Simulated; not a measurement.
**PtS2 (3R (MoS2) bulk type): optics runs under varied settings**

Which of these optics inputs for PtS2 (3R (MoS2) bulk type) end well? Each is run as it stands.

Program: an electronic-structure code. Level of theory: plane waves, PAW; the settings change from run to run, as each input shows. These are calculated values, not measurements.

1 further run of the same task is left out (it didn't finish). Runs told in other sessions of the task aren't counted.

### Step 1. The structure to begin with

The structure is trigonal, space group R3m (No. 160). Conventional cell: a = 3.478 Å, b = 3.478 Å, c = 15.288 Å, α = 90.00°, β = 90.00°, γ = 120.00°. Around Pt (site symmetry 3m) lie 6 S at 2.41 to 2.48 Å. S (site symmetry 3m) is surrounded by 3 Pt at 2.48 Å. S (site symmetry 3m) has 3 Pt at 2.41 Å in its first shell of neighbours.

Coordinates:

```cif
data_structure
_symmetry_space_group_name_H-M 'R3m:H'
_symmetry_Int_Tables_number 160
_cell_length_a 3.4783
_cell_length_b 3.4783
_cell_length_c 15.2876
_cell_angle_alpha 90.000
_cell_angle_beta 90.000
_cell_angle_gamma 120.000
_cell_volume 160.18
loop_
_atom_site_label
_atom_site_type_symbol
_atom_site_symmetry_multiplicity
_atom_site_Wyckoff_symbol
_atom_site_fract_x
_atom_site_fract_y
_atom_site_fract_z
_atom_site_occupancy
Pt1 Pt 3 a 0.00000 0.00000 0.00263 1
S1 S 3 a 0.33333 0.66667 0.24107 1
S2 S 3 a 0.66667 0.33333 0.08964 1
```

The cell was relaxed beforehand with r2SCAN+rVV10; those runs aren't shown. No run includes spin-orbit coupling, which matters for Pt.

For scale, an earlier run with the standard settings (PBE, 6×6×6, gaussian width 0.1 eV, scissors 0 eV) gave tallest peak of ε₂: 62.2 at 0.35 eV.

### Step 2. Input 1

input.yaml reads:

```yaml
crystal:
  lattice:
    - [1.739139234, 1.0040925049, 5.0958703795]
    - [-1.739139234, 1.0040925049, 5.0958703795]
    - [0.0, -2.0081850098, 5.0958703795]
  atoms:
    - { symbol: Pt, position: [-0.0026256459, -0.0026256459, -0.0026256459] }
    - { symbol: S, position: [0.4255983381, 0.4255983381, 0.4255983381] }
    - { symbol: S, position: [0.2436939743, 0.2436939743, 0.2436939743] }
kpoints:
  mp_grid: { grid: [1, 1, 1] }
hamiltonian:
  xc: pbesol
scf:
  occupations: { method: fermi_dirac, width: 0.02 }
output:
  optics:
    e_range: [2, 30]
    de: 0.05
    sigma: 0.25
    scissors: 0
    scheme: gaussian
    drude_damping: 0.1
    bands: auto
```

Command:

```bash
$ dft run input.yaml --threads 4 --pin off --max-ram 3686MiB --backend cpu --events-out ev --progress --plain --runs-dir out
```

Standard output:

```text
Warning: RAYON_NUM_THREADS=4 ignored (pool sized by the plan → 4); use --threads N
basis.fft_grid_basis auto: the FFT boxes are laid along the combinations [[1, 0, -1], [0, 1, -1], [0, 0, 1]] of the cell's own vectors, 3.478, 3.478 and 5.477 Å long. The dense box has 24×24×40 points. Along the cell's own vectors, as sized, it would have 40×40×40, 2.78 times as many. Of the 6 symmetry operations that the crystal satisfies within crystal.symmetry.tolerance (time reversal apart; of a slab, those that keep its plane) the dense box along the cell's own vectors carries 6, and the one as laid loses 4 of those. basis.fft_grid_basis: typed keeps the cell's own vectors: state it where this run's energies or levels are differenced outside the engine with another run's, or held beside a run that keeps those vectors.
Engine: dft, aarch64-unknown-linux-gnu
Pseudopotentials: kind: paw
Pseudopotential: Pt, paw, valence charge 18, recommended cutoff 420 eV (normal), Pt.paw
Pseudopotential: S, paw, valence charge 6, recommended cutoff 420 eV (normal), S.paw
Functional definition: PBEsol
  exchange = pbesol_x
  correlation = pbesol_c
Crystal: 3 atoms, lattice volume = 53.392 Å³
Basis set: ecut = 420 eV, 1025 PW (Γ), FFT grids on a1−a3, a2−a3, a3
Bands: 19, of which v1, the nominal top of the filled ones, is band 15 counted from 1 (14 counted from 0)
Symmetry: 6 space group operations
Space group: R3m (ITA 160), of the structure as read, at distance tolerance 3.8e-5 Å
k-points: 1
Non-local potential: Pt, projectors of the file, l = 0: 3, l = 1: 2, l = 2: 2, l = 3: 1
Non-local potential: S, projectors of the file, l = 0: 2, l = 1: 2, l = 2: 2
PAW form: soft (Blöchl's): semilocal exchange-correlation on the pseudo side does not see the compensation charge
PAW frozen core: Pt, regenerated for the run's functional, and the local potential with it (the file was generated under x = pbe(κ = 0.804, μ = 0.2195149727645171), c = pbe(β = 0.06672455060314922))
PAW frozen core: S, regenerated for the run's functional, and the local potential with it (the file was generated under x = pbe(κ = 0.804, μ = 0.2195149727645171), c = pbe(β = 0.06672455060314922))
PAW one-centre angular grid: Pt, 590 points (default); XC on 64 Gauss nodes
PAW one-centre angular grid: S, 110 points (default); XC on 64 Gauss nodes
Initial density: superposition of atomic densities (neutral atoms: chi_scale 0, normalization atom), corrected by the library's trained network
Initial wavefunctions: pseudopotential atomic-orbital guess
Functional: x = pbesol(κ = 0.804, μ = 0.12345679012345678), c = pbesol(β = 0.046)
SCF iter   1: F=—  HF=-14144.245549 eV  |F-HF|=—  |Δ(HF+E_count)|=         —  Δρ=9.83e-2  dr2=5.03e0  ethr=1.77e-3  ⟨swp⟩=6.0  Hψ=100  notcnv=0
preconditioner: auto → none  [insulator: Δε(μ)=0.263 eV  Ē_g=8.095 eV  σ=0.020 eV  W_gap=1.00  n_scr=16 (ndim 8)  ℏωp=23.8 eV  f_vac=0.007  D(μ)=0.39/eV (n_scr^D=0)  ε∞_Penn≈9.7]
SCF iter   2: F=—  HF=-14144.111181 eV  |F-HF|=—  |Δ(HF+E_count)|=   1.34e-1  Δρ=8.38e-2  dr2=3.63e0  ethr=1.77e-3  ⟨swp⟩=3.0  Hψ=46  notcnv=0
SCF iter   3: F=—  HF=-14143.521606 eV  |F-HF|=—  |Δ(HF+E_count)|=   5.90e-1  Δρ=4.86e-2  dr2=1.38e0  ethr=1.77e-3  ⟨swp⟩=3.0  Hψ=37  notcnv=0  defer=1
SCF iter   4: F=—  HF=-14143.468248 eV  |F-HF|=—  |Δ(HF+E_count)|=   5.34e-2  Δρ=3.26e-2  dr2=4.28e-1  ethr=1.77e-3  ⟨swp⟩=1.0  Hψ=19  notcnv=0
SCF iter   5: F=—  HF=-14143.455942 eV  |F-HF|=—  |Δ(HF+E_count)|=   1.23e-2  Δρ=9.44e-3  dr2=5.80e-2  ethr=1.43e-3  ⟨swp⟩=1.0  Hψ=19  notcnv=0
SCF iter   6: F=—  HF=-14143.458571 eV  |F-HF|=—  |Δ(HF+E_count)|=   2.63e-3  Δρ=1.75e-2  dr2=1.72e-1  ethr=1.93e-4  ⟨swp⟩=1.0  Hψ=19  notcnv=0  recentre
SCF iter   7: F=—  HF=-14143.453961 eV  |F-HF|=—  |Δ(HF+E_count)|=   4.61e-3  Δρ=4.58e-3  dr2=1.53e-2  ethr=1.93e-4  ⟨swp⟩=1.0  Hψ=27  notcnv=0
SCF iter   8: F=—  HF=-14143.453663 eV  |F-HF|=—  |Δ(HF+E_count)|=   2.98e-4  Δρ=3.76e-3  dr2=6.44e-3  ethr=5.09e-5  ⟨swp⟩=2.0  Hψ=21  notcnv=0
SCF iter   9: F=—  HF=-14143.453488 eV  |F-HF|=—  |Δ(HF+E_count)|=   1.75e-4  Δρ=6.76e-4  dr2=3.94e-4  ethr=2.15e-5  ⟨swp⟩=1.0  Hψ=19  notcnv=0
SCF iter  10: F=—  HF=-14143.453518 eV  |F-HF|=—  |Δ(HF+E_count)|=   2.93e-5  Δρ=1.74e-3  dr2=1.31e-3  ethr=1.31e-6  ⟨swp⟩=1.0  Hψ=19  notcnv=0
SCF iter  11: F=—  HF=-14143.453478 eV  |F-HF|=—  |Δ(HF+E_count)|=   3.96e-5  Δρ=6.37e-4  dr2=1.68e-4  ethr=1.31e-6  ⟨swp⟩=1.0  Hψ=19  notcnv=0
SCF iter  12: F=—  HF=-14143.453470 eV  |F-HF|=—  |Δ(HF+E_count)|=   8.58e-6  Δρ=9.30e-5  dr2=4.44e-6  ethr=5.59e-7  ⟨swp⟩=1.0  Hψ=19  notcnv=0
SCF iter  13: F=—  HF=-14143.453442 eV  |F-HF|=—  |Δ(HF+E_count)|=   2.76e-5  Δρ=3.06e-5  dr2=8.17e-7  ethr=1.48e-8  ⟨swp⟩=2.0  Hψ=28  notcnv=0
SCF iter  14: F=—  HF=-14143.453415 eV  |F-HF|=—  |Δ(HF+E_count)|=   2.66e-5  Δρ=1.36e-5  dr2=1.35e-7  ethr=2.72e-9  ⟨swp⟩=1.0  Hψ=19  notcnv=0
SCF iter  15: F=—  HF=-14143.453415 eV  |F-HF|=—  |Δ(HF+E_count)|=   1.97e-9  Δρ=3.11e-6  dr2=7.20e-9  ethr=4.51e-10  ⟨swp⟩=1.0  Hψ=19  notcnv=0
SCF iter  16: F=—  HF=-14143.453415 eV  |F-HF|=—  |Δ(HF+E_count)|=  1.29e-10  Δρ=2.83e-6  dr2=5.00e-9  ethr=2.40e-11  ⟨swp⟩=1.0  Hψ=19  notcnv=0
SCF iter  17: F=—  HF=-14143.453415 eV  |F-HF|=—  |Δ(HF+E_count)|=  1.13e-10  Δρ=4.21e-7  dr2=1.37e-10  ethr=1.67e-11  ⟨swp⟩=1.0  Hψ=19  notcnv=0
SCF iter  18: F=—  HF=-14143.453415 eV  |F-HF|=—  |Δ(HF+E_count)|=  1.09e-11  Δρ=3.67e-7  dr2=1.00e-10  ethr=1.00e-12  ⟨swp⟩=1.0  Hψ=19  notcnv=0
SCF iter  19: F=-14143.453415 eV  HF=-14143.453415 eV  |F-HF|=1.82e-12  |Δ(HF+E_count)|=    0.00e0  Δρ=5.20e-8  dr2=2.74e-12  ethr=1.00e-12  ⟨swp⟩=2.0  Hψ=43  notcnv=0
SCF 1 converged in 19 iterations: F = -14143.453415 eV  dr2 = 2.74e-12
NSCF: frozen V_eff on 1 k-points
Optics k sum: 0 of 1 k-points
[...]
NSCF: frozen V_eff on 1 k-points
Optics k sum: 0 of 1 k-points
[...]
NSCF: frozen V_eff on 1 k-points
Optics k sum: 0 of 1 k-points
[...]
WARN: output.optics: on 251 of the rows wanted, those up to 36.248 eV, the energy-loss function is not bounded in the bands left out, and is left empty along some axis. In full: what the bands over the 83 summed would add to eps1, eps2 and the energy-loss function is held between a lower and an upper bound (8 Lanczos steps). eps1, eps2 and their loss function (loss_summed_bands) are given on every row as the summed bands alone make them. Along an axis, on a row where the two bounds hold the loss function to about 1 % of the greater of itself and 0.5 % of |1/eps|, its cell (loss_completed) is given, with the completed eps1 and eps2 that it is formed of (a cell that is left empty reads nan in the table and null in the record). The two bounds hold it so along every axis on 310 of the 561 rows up to 30.000 eV; on the other 251, the lowest at 17.500 eV, those cells are left empty along some axis; the steps ended with no row wanted left that a further step could bound, as where the summed bands' own error is too great, or, of a sum inside the cells of its k-points, where these part, or are assumed to part, too far in what the bands left out add (a denser output.optics.nscf_kmesh narrows that). The run works to bound the rows up to 36.248 eV and no higher ones: a peak of the loss function over that energy may be left empty with no warning. To have the run work for it, set output.optics.bands.spectra_wanted_up_to to a higher energy. To bound the rows up to 36.248 eV, whichever of them the table shows (the first pass's bands fell short of that, or broke a premise of the two bounds), the run solved the spectra's band pass at 62, 75 and 83 bands: a run solves no more than 3 such passes. perfect_screening_sum, loss_f_sum_n_eff and, beside carriers, perfect_screening_limit are those of loss_summed_bands: over the bounded function the two sums would run over rows that are not all bounded, and lack what the bands left out lay past the top of the energy grid. Bounded is said of the bands left out alone, which are those that the basis at basis.ecutwfc holds: it says nothing of that cutoff, of the k-point mesh, of what the sum inside its cells errs by (eps2_relative_error), of the factors of all_electron_strengths, nor of how far the SCF is converged. The bands left out are taken at the k-points, and what their mean over the points' cells stands off that by is in neither bound: what is assumed of it, which the test of a row counts in, is 0.50 % of |eps| at the most among the values given; a lone k-point or star has no spread of its own, and two or three are taken to part by no less than one; an output.optics.nscf_kmesh whose points fall into four stars or more gives its own (unshifted, two points a side of a simple cubic cell, which gave two of 64 atoms their empty rows back, and three of a face- or body-centred one)
SCF converged after 19 iterations
Free energy (F): -14143.453415 eV
Harris-Foulkes:  -14143.453415 eV  (|F-HF|=1.82e-12)
Internal energy: -14143.381505 eV  (E = F + TS)
E sigma→0 (E₀):  -14143.417460 eV
Entropy (-TS):   -0.071910 eV (-23.970 meV/atom)
Fermi energy:    12.876174 eV
--- Per-component energies (eV) ---
  E_band       = -276.192705
  E_kinetic    = 875.097745
  E_local      = -2919.526585  (includes V_loc(G=0)·N_el)
  E_nonlocal   = 259.000295
  E_hartree    = 1144.930666
  E_xc         = -453.994096
  E_vxc        = -478.899419  (∫ρ·V_xc dr)
  E_paw        = -10485.469325  (= ΣΔE_a)
  E_vpaw       = -301.726213  (= ΣTr[D̂ρ^β])
  E_aug_tail   = 0.000204  (compensation charges beyond the density's cutoff)
  E_ewald      = -2563.831291
  E_core_change = 0.410880  (= ΣΔE_core)
  E_smearing   = -0.071910  (= −TS)
  E_closure    = -0.000000  (closes the sum)
  Σ components = -14143.453415   (vs F -14143.453415, Δ=0.00e0)
--- Band table (eV) ---
  k-point 0: bands = ["-87.2038", "-41.7472", "-41.7472", "-40.8159", "-3.7032", "-0.2902", "4.0399", "5.8900", "5.8900", "7.4134", "7.4134", "9.6355", "12.1212", "12.1212", "12.8748", "12.8991", "12.8991", "14.5678", "18.3833"]
```

It took 12 s on 4 threads of Arm Neoverse V2, shared host; peak memory 0.57 GiB.

optics.tsv begins:

```
# eps2_relative_error = 0.1178
# drude_weight_relative_error = 1.2721
# drude_damping_ev = 1e-1
# drude_plasma_energy_squared_ev2(xx yy zz xy xz yz) = 13.147798 13.147798 14.252775 -0.000000 -0.000000 -0.000000
# drude_plasma_energy_ev(xx yy zz) = 3.625989 3.625989 3.775285
# f_sum_n_eff(xx yy zz) = 27.151745 27.151745 26.937612 of n_electrons = 30.000000
# n_bands = 83
# n_bands_set_by = photon_energy
# valid_up_to_ev = 34.971863
```

The dielectric function from optics.tsv (yy equals xx), one row in 13 (narrow peaks fall between the rows):

```csv
E (eV),ε₂ xx,ε₂ zz,ε₁ xx,ε₁ zz
2.00,17.33,20.91,-0.04,5.85
2.65,13.55,15.64,2.53,-1.77
3.30,12.48,10.45,-3.83,-0.84
3.95,4.83,6.18,-1.88,0.55
4.60,4.14,6.30,3.16,2.12
5.25,6.44,7.11,4.21,3.86
5.90,8.14,9.75,4.30,2.67
6.55,8.65,8.93,0.71,-2.48
7.20,7.17,4.67,-0.31,-1.58
7.85,6.49,4.25,-0.23,-0.35
8.50,5.39,3.95,-1.28,0.46
9.15,5.25,4.93,-0.55,-0.13
9.80,4.91,3.76,-1.73,-0.98
10.45,3.77,3.70,-1.75,-0.03
11.10,2.83,3.43,-1.06,-0.05
11.75,3.07,4.21,-0.98,-0.41
12.40,2.77,3.84,-0.92,-1.25
13.05,2.98,3.20,-1.05,-1.79
13.70,2.26,2.17,-1.29,-1.71
14.35,2.04,1.70,-1.21,-1.38
15.00,1.55,1.49,-1.07,-1.02
15.65,1.44,1.35,-0.85,-0.95
16.30,1.39,1.15,-0.76,-0.80
16.95,1.23,1.06,-0.85,-0.68
17.60,0.91,0.87,-0.68,-0.59
18.25,0.85,0.78,-0.61,-0.49
18.90,0.59,0.63,-0.48,-0.34
19.55,0.51,0.58,-0.29,-0.25
20.20,0.46,0.48,-0.12,-0.12
20.85,0.44,0.44,-0.01,-0.02
21.50,0.40,0.41,0.11,0.11
22.15,0.43,0.41,0.22,0.18
22.80,0.45,0.39,0.30,0.27
23.45,0.48,0.40,0.30,0.33
24.10,0.51,0.42,0.31,0.33
24.75,0.43,0.35,0.31,0.40
25.40,0.41,0.38,0.40,0.50
26.05,0.42,0.42,0.42,0.49
26.70,0.41,0.41,0.48,0.55
27.35,0.44,0.46,0.52,0.56
28.00,0.50,0.51,0.49,0.53
28.65,0.45,0.44,0.43,0.48
29.30,0.40,0.39,0.47,0.51
29.95,0.39,0.40,0.50,0.57
```

Tallest peaks of ε₂ (mean of the periodic axes): 14.4 at 2.95 eV, 10.0 at 6.25 eV, 5.9 at 8.05 eV. At the low end of the range, 2.00 eV, ε₂ stands higher still (18.5). The program's own estimate of the error of ε₂ is over 5 %, so the mesh doesn't settle this spectrum.

Diagnosis: No error, yet the numbers are spoiled by the input. The mesh is a single k point. Fix: use a mesh like that of the sound run.

(Continued in part 2 of 2.)
